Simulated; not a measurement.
**SrIn2: a listed cell, distorted in several ways**

Method: DFT PBE, scalar-relativistic, plane waves, PAW.

## Step 1: The starting structure

The structure is hexagonal, space group P6_3/mmc (No. 194). The conventional cell has a = 5.044 Å, b = 5.044 Å, c = 8.115 Å, α = 90.00°, β = 90.00°, γ = 120.00°. Sr (site symmetry -6m2) is surrounded by 12 In at 3.35 to 3.78 Å. In (site symmetry 3m) is surrounded by 4 In at 3.01 to 3.30 Å and 3 Sr at 3.35 Å.

As a file:

```
CELL_PARAMETERS angstrom
5.04445 0.00000 0.00000
-2.52222 4.36862 0.00000
0.00000 0.00000 8.11531
ATOMIC_POSITIONS crystal
Sr 0.00000 0.00000 0.75000
Sr 0.00000 0.00000 0.25000
In 0.33333 0.66667 0.95349
In 0.66667 0.33333 0.45349
In 0.33333 0.66667 0.54651
In 0.66667 0.33333 0.04651
```

The structure comes from the Materials Project (structure only).

## Step 2: Functional and cell changed: LDA

What differs from the listed cell: strain xx, yy, zz, yz, xz, xy = -3.2, -3.2, -3.2, +0.0, +0.0, +0.0 %.

Contents of input.yaml:

```yaml
crystal:
  lattice:
    - [4.8853983825, 0.0, 0.0]
    - [-2.4426991912, 4.2308791069, 0.0]
    - [0.0, 0.0, 7.859434789]
  atoms:
    - { symbol: Sr, position: [0.0, 0.0, 0.75] }
    - { symbol: Sr, position: [0.0, 0.0, 0.25] }
    - { symbol: In, position: [0.33333333, 0.66666667, 0.95348838] }
    - { symbol: In, position: [0.66666667, 0.33333333, 0.45348838] }
    - { symbol: In, position: [0.33333333, 0.66666667, 0.54651162] }
    - { symbol: In, position: [0.66666667, 0.33333333, 0.04651162] }
basis:
  ecutwfc: 420
kpoints:
  mp_grid: { grid: [9, 9, 6] }
hamiltonian:
  xc: lda
scf:
  occupations: { method: gaussian, width: 0.1 }
output:
  forces: true
  stress: true
  eigenvalues: true
  populations: true
```

Q: Estimate wall time and peak memory on 1 thread of an Arm CPU, shared host.

About 21 s, with a peak of 0.49 GiB.
